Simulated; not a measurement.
# Sn2GeSe2: a trial structure relaxed, part 2 of 4

The task: take a trial cell of Sn2GeSe2 to zero force and stress.

DFT PBE, scalar-relativistic, plane waves, PAW.

## (3) A loose first relaxation

Input file input.yaml:

```yaml
crystal:
  lattice:
    - [4.42161173, 0.0, 0.0]
    - [0.0, 4.42161173, 0.0]
    - [0.0, 0.0, 7.64120298]
  atoms:
    - { symbol: Sn, position: [0.0, 0.0, 0.5] }
    - { symbol: Sn, position: [0.5, 0.5, 0.0] }
    - { symbol: Ge, position: [0.5, 0.5, 0.5] }
    - { symbol: Se, position: [0.5, 0.0, 0.5] }
    - { symbol: Se, position: [0.0, 0.5, 0.5] }
basis:
  ecutwfc: 420
kpoints:
  mp_grid: { grid: [4, 4, 2] }
hamiltonian:
  xc: pbe
scf:
  occupations: { method: gaussian, width: 0.1 }
  lower_state_search: "off"
output:
  forces: true
  stress: true
  eigenvalues: true
relax:
  adjacent_minimum: "off"
  f_tol: 0.04
  max_steps: 70
  cell: { stress_tol: 0.4 }
```

Run with:

```
dft run input.yaml --threads 1 --pin off --max-ram 2560MiB --backend cpu --events-out ev --progress --plain --runs-dir out
```

Output:

```text
Warning: RAYON_NUM_THREADS=1 ignored (pool sized by the plan → 1); use --threads N
Engine: dft, x86_64-unknown-linux-gnu
Pseudopotentials: kind: paw
Pseudopotential: Sn, paw, valence charge 14, recommended cutoff 420 eV (normal), Sn.paw
Pseudopotential: Ge, paw, valence charge 14, recommended cutoff 420 eV (normal), Ge.paw
Pseudopotential: Se, paw, valence charge 16, recommended cutoff 420 eV (normal), Se.paw
Functional definition: PBE
  parameter kappa = 0.804
  parameter beta = 0.06672455060314922
  exchange = pbe_x(kappa = kappa, mu = beta*pi^2/3)
  correlation = pbe_c(beta = beta)
Crystal: 5 atoms, lattice volume = 149.390 Å³
Basis set: ecut = 420 eV, 2961 PW (Γ), exchange–correlation on 60×60×108 points (8 copies of the dense FFT grid, shifted against one another)
Bands: 45, of which v1, the nominal top of the filled ones, is band 37 counted from 1 (36 counted from 0)
Symmetry: 16 space group operations
Space group: P4/mmm (ITA 123), of the structure as read, at distance tolerance 5.3e-5 Å
k-points: 12 of 32
Non-local potential: Sn, projectors of the file, l = 0: 2, l = 1: 2, l = 2: 2, l = 3: 2
Non-local potential: Ge, projectors of the file, l = 0: 2, l = 1: 2, l = 2: 3, l = 3: 1
Non-local potential: Se, projectors of the file, l = 0: 2, l = 1: 2, l = 2: 3, l = 3: 1
PAW form: soft (Blöchl's): semilocal exchange-correlation on the pseudo side does not see the compensation charge
PAW one-centre angular grid: Sn, 590 points (default); XC on 64 Gauss nodes
PAW one-centre angular grid: Ge, 590 points (default); XC on 64 Gauss nodes
PAW one-centre angular grid: Se, 590 points (default); XC on 64 Gauss nodes
Initial density: superposition of atomic densities (neutral atoms: chi_scale 0, normalization atom), corrected by the library's trained network
Initial wavefunctions: pseudopotential atomic-orbital guess
Functional: x = pbe(κ = 0.804, μ = 0.2195149727645171), c = pbe(β = 0.06672455060314922)
SCF iter   1: F=—  HF=-27268.576524 eV  |F-HF|=—  |Δ(HF+E_count)|=         —  Δρ=8.80e-3  dr2=4.34e-1  ethr=1.77e-3  ⟨swp⟩=8.4  Hψ=2281  notcnv=0
preconditioner: auto → LDOS  [insulator: Δε(μ)=0.128 eV  Ē_g=8.688 eV  σ=0.100 eV  W_gap=0.63  n_scr=36 (ndim 8)  ℏωp=13.8 eV  f_vac=0.201  D(μ)=2.39/eV (n_scr^D=16)  ε∞_Penn≈3.5  β→1.0]
SCF iter   2: F=—  HF=-27268.736736 eV  |F-HF|=—  |Δ(HF+E_count)|=   1.60e-1  Δρ=1.33e-2  dr2=2.13e0  ethr=5.86e-4  ⟨swp⟩=2.8  Hψ=879  notcnv=0  defer=25  recentre
SCF iter   3: F=—  HF=-27268.505778 eV  |F-HF|=—  |Δ(HF+E_count)|=   2.31e-1  Δρ=3.52e-3  dr2=8.77e-2  ethr=5.86e-4  ⟨swp⟩=2.5  Hψ=751  notcnv=0  defer=26
SCF iter   4: F=—  HF=-27268.495973 eV  |F-HF|=—  |Δ(HF+E_count)|=   9.80e-3  Δρ=1.03e-3  dr2=1.39e-2  ethr=1.18e-4  ⟨swp⟩=1.6  Hψ=668  notcnv=0  defer=26
SCF iter   5: F=—  HF=-27268.495162 eV  |F-HF|=—  |Δ(HF+E_count)|=   8.11e-4  Δρ=1.54e-4  dr2=9.51e-5  ethr=1.88e-5  ⟨swp⟩=1.1  Hψ=514  notcnv=0  defer=26
SCF iter   6: F=—  HF=-27268.495231 eV  |F-HF|=—  |Δ(HF+E_count)|=   6.83e-5  Δρ=1.02e-4  dr2=1.03e-4  ethr=1.28e-7  ⟨swp⟩=2.0  Hψ=929  notcnv=0  defer=26
SCF iter   7: F=—  HF=-27268.495224 eV  |F-HF|=—  |Δ(HF+E_count)|=   6.12e-6  Δρ=3.18e-5  dr2=9.41e-6  ethr=1.28e-7  ⟨swp⟩=1.0  Hψ=513  notcnv=0  defer=26
SCF iter   8: F=—  HF=-27268.495224 eV  |F-HF|=—  |Δ(HF+E_count)|=   3.61e-7  Δρ=6.43e-6  dr2=1.29e-7  ethr=1.27e-8  ⟨swp⟩=1.4  Hψ=519  notcnv=0  defer=26
SCF iter   9: F=-27268.495224 eV  HF=-27268.495224 eV  |F-HF|=3.65e-8  |Δ(HF+E_count)|=   2.91e-8  Δρ=3.52e-6  dr2=2.61e-8  ethr=1.35e-10  ⟨swp⟩=10.8  Hψ=2412  notcnv=0
SCF 1 converged in 9 iterations: F = -27268.495224 eV  dr2 = 2.61e-8
relax step   1: F+E_penalty+E_count = -27268.49522409 eV  Δ(F+E_penalty+E_count) = +0.000e0 eV  max|allowed force component| = 7.759e-28 eV/Å  Δτ_max = 0.0000 Å  P = +37.958 GPa  Ω = 149.390 Å³  (9 SCF iters, dr2 threshold 1.00e-7 eV, accepted)
Crystal: 5 atoms, lattice volume = 163.465 Å³
Basis set: ecut = 420 eV, 3209 PW (Γ), exchange–correlation on 60×60×108 points (8 copies of the dense FFT grid, shifted against one another)
Initial density: handed on by an earlier stage of this run
Initial wavefunctions: those handed on with the density
iter 1 solved again at ethr=2.12e-3 eV; its pass at ethr=3.10e-3 eV (dr2=1.57e0 eV) is discarded
SCF iter   1: F=—  HF=-27272.936330 eV  |F-HF|=—  |Δ(HF+E_count)|=         —  Δρ=1.04e-2  dr2=1.57e0  ethr=2.12e-3  ⟨swp⟩=1.2  Hψ=3056  notcnv=0
preconditioner: auto → LDOS  [metal: Δε(μ)=0.035 eV  Ē_g=8.184 eV  σ=0.100 eV  W_gap=0.19  n_scr=36 (ndim 8)  ℏωp=13.2 eV  f_vac=0.218  D(μ)=6.61/eV (n_scr^D=46)  β→1.0]
SCF iter   2: F=—  HF=-27272.840640 eV  |F-HF|=—  |Δ(HF+E_count)|=   9.57e-2  Δρ=4.20e-3  dr2=7.26e-2  ethr=2.12e-3  ⟨swp⟩=2.2  Hψ=682  notcnv=0  defer=1
SCF iter   3: F=—  HF=-27272.831755 eV  |F-HF|=—  |Δ(HF+E_count)|=   8.89e-3  Δρ=2.09e-3  dr2=5.37e-2  ethr=9.81e-5  ⟨swp⟩=2.0  Hψ=1133  notcnv=0  defer=23
SCF iter   4: F=—  HF=-27272.828545 eV  |F-HF|=—  |Δ(HF+E_count)|=   3.21e-3  Δρ=9.90e-4  dr2=1.11e-2  ethr=7.25e-5  ⟨swp⟩=1.0  Hψ=511  notcnv=0  defer=23
SCF iter   5: F=—  HF=-27272.827982 eV  |F-HF|=—  |Δ(HF+E_count)|=   5.64e-4  Δρ=3.45e-4  dr2=4.22e-4  ethr=1.50e-5  ⟨swp⟩=1.5  Hψ=520  notcnv=0  defer=23
SCF iter   6: F=—  HF=-27272.827807 eV  |F-HF|=—  |Δ(HF+E_count)|=   1.75e-4  Δρ=2.04e-4  dr2=1.54e-4  ethr=5.70e-7  ⟨swp⟩=2.0  Hψ=936  notcnv=0  defer=24
SCF iter   7: F=—  HF=-27272.827788 eV  |F-HF|=—  |Δ(HF+E_count)|=   1.91e-5  Δρ=1.05e-4  dr2=4.17e-5  ethr=2.08e-7  ⟨swp⟩=2.0  Hψ=770  notcnv=0  defer=24
SCF iter   8: F=—  HF=-27272.827775 eV  |F-HF|=—  |Δ(HF+E_count)|=   1.27e-5  Δρ=4.80e-5  dr2=1.16e-5  ethr=5.63e-8  ⟨swp⟩=2.0  Hψ=832  notcnv=0  defer=24
SCF iter   9: F=—  HF=-27272.827773 eV  |F-HF|=—  |Δ(HF+E_count)|=   1.48e-6  Δρ=2.02e-5  dr2=2.53e-6  ethr=1.57e-8  ⟨swp⟩=2.0  Hψ=953  notcnv=0  defer=24
SCF iter  10: F=-27272.827773 eV  HF=-27272.827773 eV  |F-HF|=1.85e-7  |Δ(HF+E_count)|=   1.30e-7  Δρ=8.65e-6  dr2=2.86e-7  ethr=6.76e-10  ⟨swp⟩=9.2  Hψ=2348  notcnv=0
SCF 2 converged in 10 iterations: F = -27272.827773 eV  dr2 = 2.86e-7
relax step   2: F+E_penalty+E_count = -27272.82777307 eV  Δ(F+E_penalty+E_count) = -4.333e0 eV  max|allowed force component| = 8.756e-30 eV/Å  Δτ_max = 0.0000 Å  P = +22.842 GPa  Ω = 163.465 Å³  energy of the carried Pulay correction = -5.325e-3 eV  (10 SCF iters, dr2 threshold 5.00e-7 eV, accepted)
Crystal: 5 atoms, lattice volume = 176.963 Å³
Basis set: ecut = 420 eV, 3461 PW (Γ), exchange–correlation on 60×60×108 points (8 copies of the dense FFT grid, shifted against one another)
iter 1 solved again at ethr=1.72e-3 eV; its pass at ethr=3.10e-3 eV (dr2=1.27e0 eV) is discarded
SCF iter   1: F=—  HF=-27275.888179 eV  |F-HF|=—  |Δ(HF+E_count)|=         —  Δρ=9.45e-3  dr2=1.27e0  ethr=1.72e-3  ⟨swp⟩=1.1  Hψ=3065  notcnv=0
preconditioner: auto → LDOS  [metal: Δε(μ)=0.034 eV  Ē_g=7.899 eV  σ=0.100 eV  W_gap=0.19  n_scr=36 (ndim 8)  ℏωp=12.8 eV  f_vac=0.237  D(μ)=4.61/eV (n_scr^D=36)  β→1.0]
SCF iter   2: F=—  HF=-27275.837481 eV  |F-HF|=—  |Δ(HF+E_count)|=   5.07e-2  Δρ=9.68e-3  dr2=1.16e0  ethr=1.71e-3  ⟨swp⟩=3.3  Hψ=799  notcnv=0  defer=1
SCF iter   3: F=—  HF=-27275.758794 eV  |F-HF|=—  |Δ(HF+E_count)|=   7.87e-2  Δρ=1.15e-3  dr2=1.01e-2  ethr=1.57e-3  ⟨swp⟩=2.0  Hψ=657  notcnv=0  defer=14
SCF iter   4: F=—  HF=-27275.758234 eV  |F-HF|=—  |Δ(HF+E_count)|=   5.60e-4  Δρ=8.02e-4  dr2=5.55e-3  ethr=1.36e-5  ⟨swp⟩=2.0  Hψ=960  notcnv=0  defer=22
SCF iter   5: F=—  HF=-27275.758078 eV  |F-HF|=—  |Δ(HF+E_count)|=   1.56e-4  Δρ=4.95e-4  dr2=2.18e-3  ethr=7.50e-6  ⟨swp⟩=2.0  Hψ=695  notcnv=0  defer=22
SCF iter   6: F=—  HF=-27275.757888 eV  |F-HF|=—  |Δ(HF+E_count)|=   1.90e-4  Δρ=1.06e-4  dr2=4.51e-5  ethr=2.95e-6  ⟨swp⟩=1.2  Hψ=517  notcnv=0  defer=22
SCF iter   7: F=—  HF=-27275.757884 eV  |F-HF|=—  |Δ(HF+E_count)|=   4.38e-6  Δρ=5.16e-5  dr2=2.50e-5  ethr=6.09e-8  ⟨swp⟩=2.0  Hψ=967  notcnv=0  defer=22
SCF iter   8: F=—  HF=-27275.757882 eV  |F-HF|=—  |Δ(HF+E_count)|=   1.85e-6  Δρ=2.30e-5  dr2=2.67e-6  ethr=3.38e-8  ⟨swp⟩=2.0  Hψ=960  notcnv=0  defer=22
SCF iter   9: F=-27275.757882 eV  HF=-27275.757882 eV  |F-HF|=2.54e-8  |Δ(HF+E_count)|=   1.29e-7  Δρ=9.53e-6  dr2=4.18e-7  ethr=6.76e-10  ⟨swp⟩=10.8  Hψ=2644  notcnv=0
SCF 3 converged in 9 iterations: F = -27275.757882 eV  dr2 = 4.18e-7
relax step   3: F+E_penalty+E_count = -27275.75788218 eV  Δ(F+E_penalty+E_count) = -2.930e0 eV  max|allowed force component| = 2.130e-29 eV/Å  Δτ_max = 0.0000 Å  P = +14.452 GPa  Ω = 176.963 Å³  energy of the carried Pulay correction = -1.013e-2 eV  (9 SCF iters, dr2 threshold 5.00e-7 eV, accepted)
[... from here on, the SCF cycles and remarks between the steps are left out ...]
relax step   4: F+E_penalty+E_count = -27277.62116161 eV  Δ(F+E_penalty+E_count) = -1.863e0 eV  max|allowed force component| = 1.602e-29 eV/Å  Δτ_max = 0.0000 Å  P = +7.248 GPa  Ω = 190.012 Å³  energy of the carried Pulay correction = -1.452e-2 eV  (8 SCF iters, dr2 threshold 5.00e-7 eV, accepted)
relax step   5: F+E_penalty+E_count = -27278.65669969 eV  Δ(F+E_penalty+E_count) = -1.036e0 eV  max|allowed force component| = 1.151e-29 eV/Å  Δτ_max = 0.0000 Å  P = +1.871 GPa  Ω = 199.560 Å³  energy of the carried Pulay correction = -1.787e-2 eV  (9 SCF iters, dr2 threshold 5.00e-7 eV, accepted)
relax step   6: F+E_penalty+E_count = -27279.17935237 eV  Δ(F+E_penalty+E_count) = -5.227e-1 eV  max|allowed force component| = 1.178e-29 eV/Å  Δτ_max = 0.0000 Å  P = -0.684 GPa  Ω = 198.980 Å³  energy of the carried Pulay correction = -1.838e-2 eV  (9 SCF iters, dr2 threshold 5.00e-7 eV, accepted)
relax step   7: F+E_penalty+E_count = -27279.57287621 eV  Δ(F+E_penalty+E_count) = -3.935e-1 eV  max|allowed force component| = 5.680e-30 eV/Å  Δτ_max = 0.0000 Å  P = -1.558 GPa  Ω = 192.049 Å³  energy of the carried Pulay correction = -1.697e-2 eV  (7 SCF iters, dr2 threshold 5.00e-7 eV, accepted)
relax step   8: F+E_penalty+E_count = -27279.95449180 eV  Δ(F+E_penalty+E_count) = -3.816e-1 eV  max|allowed force component| = 2.584e-29 eV/Å  Δτ_max = 0.0000 Å  P = -1.567 GPa  Ω = 182.260 Å³  energy of the carried Pulay correction = -1.455e-2 eV  (7 SCF iters, dr2 threshold 5.00e-7 eV, accepted)
relax step   9: F+E_penalty+E_count = -27280.36739391 eV  Δ(F+E_penalty+E_count) = -4.129e-1 eV  max|allowed force component| = 5.976e-30 eV/Å  Δτ_max = 0.0000 Å  P = -1.422 GPa  Ω = 172.303 Å³  energy of the carried Pulay correction = -1.189e-2 eV  (7 SCF iters, dr2 threshold 5.00e-7 eV, accepted)
relax step  10: F+E_penalty+E_count = -27280.64595768 eV  Δ(F+E_penalty+E_count) = -2.786e-1 eV  max|allowed force component| = 1.189e-28 eV/Å  Δτ_max = 0.0000 Å  P = -0.627 GPa  Ω = 162.548 Å³  energy of the carried Pulay correction = -9.087e-3 eV  (7 SCF iters, dr2 threshold 5.00e-7 eV, accepted)
relax step  11: F+E_penalty+E_count = -27280.65300547 eV  Δ(F+E_penalty+E_count) = -7.048e-3 eV  max|allowed force component| = 6.626e-30 eV/Å  Δτ_max = 0.0000 Å  P = +0.545 GPa  Ω = 157.303 Å³  energy of the carried Pulay correction = -7.413e-3 eV  (6 SCF iters, dr2 threshold 5.00e-7 eV, accepted)
relax step  12: F+E_penalty+E_count = -27280.66135275 eV  Δ(F+E_penalty+E_count) = -8.347e-3 eV  max|allowed force component| = 1.636e-29 eV/Å  Δτ_max = 0.0000 Å  P = -0.039 GPa  Ω = 159.744 Å³  energy of the carried Pulay correction = -8.198e-3 eV  (5 SCF iters, dr2 threshold 5.00e-7 eV, accepted)
relax step  13: F+E_penalty+E_count = -27280.95691565 eV  Δ(F+E_penalty+E_count) = -2.956e-1 eV  max|allowed force component| = 4.497e-30 eV/Å  Δτ_max = 0.0000 Å  P = +2.443 GPa  Ω = 159.744 Å³  stress off target by 3.70e0 GPa  SCF on the basis re-selected at this cell (its energy is not comparable with the rows above)  (9 SCF iters)
relax step  14: F+E_penalty+E_count = -27281.06009057 eV  Δ(F+E_penalty+E_count) = -1.032e-1 eV  max|allowed force component| = 6.108e-29 eV/Å  Δτ_max = 0.0000 Å  P = -0.141 GPa  Ω = 170.160 Å³  energy of the carried Pulay correction = -1.686e-3 eV  (7 SCF iters, dr2 threshold 5.00e-7 eV, accepted)
iter 1 solved again at ethr=5.44e-7 eV; its pass at ethr=3.10e-3 eV (dr2=4.03e-4 eV) is discarded
SCF iter   1: F=—  HF=-27281.023191 eV  |F-HF|=—  |Δ(HF+E_count)|=         —  Δρ=8.65e-4  dr2=2.59e-4  ethr=5.44e-7  ⟨swp⟩=2.9  Hψ=3185  notcnv=0
preconditioner: auto → LDOS  [insulator: Δε(μ)=0.365 eV  Ē_g=8.173 eV  σ=0.100 eV  W_gap=0.51  n_scr=30 (ndim 8)  ℏωp=13.9 eV  f_vac=0.173  D(μ)=3.14/eV (n_scr^D=18)  ε∞_Penn≈3.9  β→1.0]
SCF iter   2: F=—  HF=-27281.061454 eV  |F-HF|=—  |Δ(HF+E_count)|=   3.83e-2  Δρ=1.45e-4  dr2=1.33e-4  ethr=3.50e-7  ⟨swp⟩=2.6  Hψ=738  notcnv=0
SCF iter   3: F=—  HF=-27281.061211 eV  |F-HF|=—  |Δ(HF+E_count)|=   2.42e-4  Δρ=8.27e-5  dr2=2.38e-5  ethr=1.80e-7  ⟨swp⟩=2.0  Hψ=612  notcnv=0
SCF iter   4: F=—  HF=-27281.061377 eV  |F-HF|=—  |Δ(HF+E_count)|=   1.66e-4  Δρ=4.29e-5  dr2=1.20e-5  ethr=3.22e-8  ⟨swp⟩=1.8  Hψ=568  notcnv=0
SCF iter   5: F=—  HF=-27281.061400 eV  |F-HF|=—  |Δ(HF+E_count)|=   2.22e-5  Δρ=1.60e-5  dr2=2.03e-6  ethr=1.62e-8  ⟨swp⟩=2.3  Hψ=972  notcnv=0
SCF iter   6: F=—  HF=-27281.061399 eV  |F-HF|=—  |Δ(HF+E_count)|=   4.70e-7  Δρ=6.70e-6  dr2=2.47e-7  ethr=2.74e-9  ⟨swp⟩=2.4  Hψ=990  notcnv=0
SCF iter   7: F=—  HF=-27281.061399 eV  |F-HF|=—  |Δ(HF+E_count)|=   3.26e-7  Δρ=1.88e-6  dr2=2.36e-8  ethr=3.33e-10  ⟨swp⟩=2.0  Hψ=650  notcnv=0
SCF iter   8: F=-27281.061399 eV  HF=-27281.061399 eV  |F-HF|=1.91e-9  |Δ(HF+E_count)|=   4.63e-9  Δρ=6.10e-7  dr2=8.45e-10  ethr=4.32e-12  ⟨swp⟩=3.6  Hψ=2092  notcnv=0
SCF 15 converged in 8 iterations: F = -27281.061399 eV  dr2 = 8.45e-10
relax step  15: F+E_penalty+E_count = -27281.06139948 eV  Δ(F+E_penalty+E_count) = -1.309e-3 eV  max|allowed force component| = 7.748e-29 eV/Å  Δτ_max = 0.0000 Å  P = -0.153 GPa  Ω = 170.160 Å³  stress off target by 3.15e-1 GPa  SCF on the basis re-selected at this cell (its energy is not comparable with the rows above)  (8 SCF iters)
basis re-selected at this cell: Δ(F+E_penalty+E_count) = -1.309e-3 eV, ΔP = -0.011 GPa vs the last step (what re-selecting the basis moved, of the pressure what is left beyond the Pulay correction that the steps carried, after the strain that the cell walked since its last selection, with what the two solves' SCF thresholds leave and, on support functions, any second-order correction that the steps lacked; it is no measure of the basis error at this ecutwfc). This SCF's stress stands 3.15e-1 GPa from its target on what of the cell is left free (relax.cell.stress_tol is 4.00e-1 GPa) and its largest allowed force component is 7.75e-29 eV/Å (relax.f_tol is 4.00e-2 eV/Å): within both
SCF converged after 8 iterations
Free energy (F): -27281.061399 eV
Harris-Foulkes:  -27281.061399 eV  (|F-HF|=1.91e-9)
Internal energy: -27281.045671 eV  (E = F + TS)
E sigma→0 (E₀):  -27281.053535 eV
Entropy (-TS):   -0.015729 eV (-3.146 meV/atom)
Fermi energy:    6.065895 eV
--- Per-component energies (eV) ---
  E_band       = -1322.328907
  E_kinetic    = 713.660860
  E_local      = -11333.098984  (includes V_loc(G=0)·N_el)
  E_nonlocal   = -841.345861
  E_hartree    = 5579.444749
  E_xc         = -1047.213959
  E_vxc        = -449.547692  (∫ρ·V_xc dr)
  E_paw        = -14106.427644  (= ΣΔE_a)
  E_vpaw       = -570.886081  (= ΣTr[D̂ρ^β])
  E_aug_tail   = -0.000864  (compensation charges beyond the density's cutoff)
  E_ewald      = -6246.063968
  E_smearing   = -0.015729  (= −TS)
  E_closure    = -0.000000  (closes the sum)
  Σ components = -27281.061399   (vs F -27281.061399, Δ=0.00e0)
--- Forces (eV/Å), atoms counted from 1 ---
  atom   1  Sn    -0.00000000     0.00000000     0.00000000
  atom   2  Sn     0.00000000     0.00000000     0.00000000
  atom   3  Ge     0.00000000    -0.00000000     0.00000000
  atom   4  Se     0.00000000     0.00000000     0.00000000
  atom   5  Se     0.00000000    -0.00000000     0.00000000
  max |Σ_I F_I| component: 1.17e-28 eV/Å
--- Stress (GPa, compression-positive) ---
       -0.315116      -0.000000      -0.000000
       -0.000000      -0.315116      -0.000000
       -0.000000      -0.000000       0.171915
  P = ⅓ Tr σ = -0.1528 GPa (-1.528 kbar)
--- Band table (eV; the first three rows and the last of 12) ---
  k-point 0: bands = ["-41.5932", "-41.5931", "-41.5878", "-41.5874", "-41.5495", "-41.5495", "-41.5215", "-41.5215", "-41.5169", "-41.5167", "-18.8947", "-18.8702", "-18.8649", "-18.8455", "-18.8455", "-16.1266", "-16.1229", "-16.0817", "-16.0529", "-16.0529", "-15.7123", "-15.6732", "-15.6732", "-15.6439", "-15.6119", "-7.4352", "-6.2536", "-2.9945", "0.3310", "0.8953", "0.8953", "1.7906", "1.9254", "3.0029", "3.0029", "4.5832", "4.7142", "7.1993", "7.1993", "8.3227", "9.7576", "9.9842", "10.9042", "10.9042", "11.0595"]
  k-point 1: bands = ["-41.5932", "-41.5931", "-41.5878", "-41.5874", "-41.5495", "-41.5495", "-41.5215", "-41.5215", "-41.5169", "-41.5167", "-18.8701", "-18.8659", "-18.8649", "-18.8419", "-18.8419", "-16.1267", "-16.1229", "-16.1104", "-16.0593", "-16.0593", "-15.7115", "-15.6734", "-15.6734", "-15.6439", "-15.6119", "-7.3643", "-6.2397", "-2.0309", "-1.9596", "0.5605", "1.0798", "1.0798", "3.1250", "3.1250", "3.5589", "4.2111", "5.9359", "5.9359", "7.3245", "9.3186", "9.4197", "10.3193", "10.8755", "10.8755", "12.0210"]
  k-point 2: bands = ["-41.5932", "-41.5931", "-41.5878", "-41.5875", "-41.5495", "-41.5495", "-41.5215", "-41.5215", "-41.5169", "-41.5168", "-18.8946", "-18.8700", "-18.8650", "-18.8455", "-18.8455", "-16.1266", "-16.1228", "-16.0816", "-16.0529", "-16.0528", "-15.7117", "-15.6734", "-15.6732", "-15.6421", "-15.6122", "-7.2727", "-6.4159", "-3.2493", "-0.4588", "1.1211", "1.4986", "1.9410", "2.4519", "2.5839", "4.2580", "4.4260", "4.7668", "6.5119", "7.2336", "7.9186", "9.0517", "10.3303", "10.4802", "11.0362", "11.1130"]
  k-point 11: bands = ["-41.5931", "-41.5931", "-41.5876", "-41.5876", "-41.5495", "-41.5495", "-41.5215", "-41.5215", "-41.5168", "-41.5168", "-18.8694", "-18.8657", "-18.8650", "-18.8420", "-18.8420", "-16.1268", "-16.1226", "-16.1103", "-16.0595", "-16.0595", "-15.7089", "-15.6738", "-15.6738", "-15.6368", "-15.6128", "-6.6871", "-6.6871", "-3.4103", "-1.8911", "-1.7708", "3.2060", "3.2060", "4.4091", "4.4644", "5.2488", "5.4800", "6.4377", "6.4377", "6.8540", "7.5281", "7.5281", "7.6007", "7.6007", "9.3523", "9.8981"]
--- Relaxed structure (13 steps of the walk, 13 accepted, 2 SCFs on fresh bases) ---
  F+E_penalty+E_count = -27281.06139948 eV   max|allowed force component| = 7.748e-29 eV/Å   (the final SCF, on the basis selected at the relaxed cell)
  cell:  # Å, volume = 170.1603 Å³
    - [5.714804206619086, -4.46361576781521e-34, 1.3646627986357562e-32]
    - [-3.6561526907160545e-33, 5.714804206619086, -1.0958427474917118e-33]
    - [2.1919304707654462e-32, -1.8937793228047762e-33, 5.210213701794389]
  atoms:
    - { symbol: Sn, position: [1.776856995185206e-33, -6.9187399842981804e-34, 0.49999999999999994] }
    - { symbol: Sn, position: [0.49999999999999994, 0.49999999999999994, -8.7954143594983e-36] }
    - { symbol: Ge, position: [0.49999999999999994, 0.49999999999999994, 0.49999999999999994] }
    - { symbol: Se, position: [0.49999999999999994, 6.9611357361055345e-34, 0.49999999999999994] }
    - { symbol: Se, position: [8.595520813221776e-33, 0.49999999999999994, 0.49999999999999994] }
```

Wall time 32 s (1 thread of AMD EPYC 9R45 (Zen 5), shared host); peak memory 0.52 GiB.

Step by step:

| step | energy from step 1 (eV/cell) | largest force component (eV/Å) | pressure (GPa) | volume (Å³) |
| --- | --- | --- | --- | --- |
| 1 | 0.0000 | 0.0000 | 37.96 | 149.39 |
| 2 | -4.3325 | 0.0000 | 22.84 | 163.46 |
| 3 | -7.2627 | 0.0000 | 14.45 | 176.96 |
| 4 | -9.1259 | 0.0000 | 7.25 | 190.01 |
| 5 | -10.1615 | 0.0000 | 1.87 | 199.56 |
| 6 | -10.6841 | 0.0000 | -0.68 | 198.98 |
| 7 | -11.0777 | 0.0000 | -1.56 | 192.05 |
| 8 | -11.4593 | 0.0000 | -1.57 | 182.26 |
| 9 | -11.8722 | 0.0000 | -1.42 | 172.30 |
| 10 | -12.1507 | 0.0000 | -0.63 | 162.55 |
| 11 | -12.1578 | 0.0000 | 0.55 | 157.30 |
| 12 | -12.1661 | 0.0000 | -0.04 | 159.74 |
| 13 | -12.4617 | 0.0000 | 2.44 | 159.74 |
| 14 | -12.5649 | 0.0000 | -0.14 | 170.16 |
| 15 | -12.5662 | 0.0000 | -0.15 | 170.16 |

Step 1 is the start. Steps 13, 15 each repeat the geometry before them on a plane-wave basis chosen anew, so the energy can jump there without any move.

|  | before | after | change |
| --- | --- | --- | --- |
| a (Å) | 4.422 | 5.715 | +29.2 % |
| b (Å) | 4.422 | 5.715 | +29.2 % |
| c (Å) | 7.641 | 5.210 | -31.8 % |
| volume (Å³/atom) | 29.88 | 34.03 | +13.9 % |
| shortest distance (Å) | 2.211 | 2.605 | +17.8 % |
| space group (0.01 Å) | P4/mmm | P4/mmm | same |

The run keeps the 16 symmetry operations of the start, so it could not have lowered the symmetry.

(Part 2 of 4 ends here.)
